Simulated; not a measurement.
# Zr3In: the cost of one run

Method: DFT PBE, scalar-relativistic, plane waves, PAW.

## 1. The starting structure

The structure is orthorhombic, space group Cmcm (No. 63). Conventional cell: a = 6.878 Å, b = 10.608 Å, c = 4.723 Å, α = 90.00°, β = 90.00°, γ = 90.00°. Zr (site symmetry m2m) has 8 Zr at 2.91 to 3.22 Å and 2 In at 3.12 Å as nearest neighbours. Zr (site symmetry m) has 7 Zr at 2.91 to 3.22 Å and 4 In at 3.10 to 3.24 Å as nearest neighbours. Around In (site symmetry m2m) lie 12 Zr at 3.10 to 3.47 Å.

As a file:

```
Zr In
1.0
     3.43903   -5.30404    0.00000
     3.43903    5.30404    0.00000
     0.00000    0.00000    4.72305
Zr In
6 2
Cartesian
  3.4390 3.4466 1.1808
  3.4390 -3.4466 3.5423
  1.4643 1.0078 1.1808
  5.4137 -1.0078 3.5423
  1.4643 -1.0078 3.5423
  5.4137 1.0078 1.1808
  3.4390 -1.4013 1.1808
  3.4390 1.4013 3.5423
```

(A quick probe on a coarse mesh, which set the mesh and smearing, is not shown.)

## 3. Rough relaxation on the coarse mesh

The input, input.yaml:

```yaml
crystal:
  lattice:
    - [3.4390303017, -5.3040353773, 0.0]
    - [3.4390303017, 5.3040353773, 0.0]
    - [0.0, 0.0, 4.7230521207]
  atoms:
    - { symbol: Zr, position: [0.1751, 0.8249, 0.25] }
    - { symbol: Zr, position: [0.8249, 0.1751, 0.75] }
    - { symbol: Zr, position: [0.1179, 0.3079, 0.25] }
    - { symbol: Zr, position: [0.8821, 0.6921, 0.75] }
    - { symbol: Zr, position: [0.3079, 0.1179, 0.75] }
    - { symbol: Zr, position: [0.6921, 0.8821, 0.25] }
    - { symbol: In, position: [0.6321, 0.3679, 0.25] }
    - { symbol: In, position: [0.3679, 0.6321, 0.75] }
basis:
  ecutwfc: 420
kpoints:
  mp_grid: { grid: [4, 4, 4] }
hamiltonian:
  xc: pbe
scf:
  occupations: { method: gaussian, width: 0.1 }
  lower_state_search: "off"
output:
  forces: true
  stress: true
  eigenvalues: true
relax:
  adjacent_minimum: "off"
  f_tol: 0.04
  max_steps: 70
  cell: { stress_tol: 0.4 }
```

What time and memory should one allow on 1 thread of an Arm CPU, shared host?

About 86 s, with a peak of 0.52 GiB.
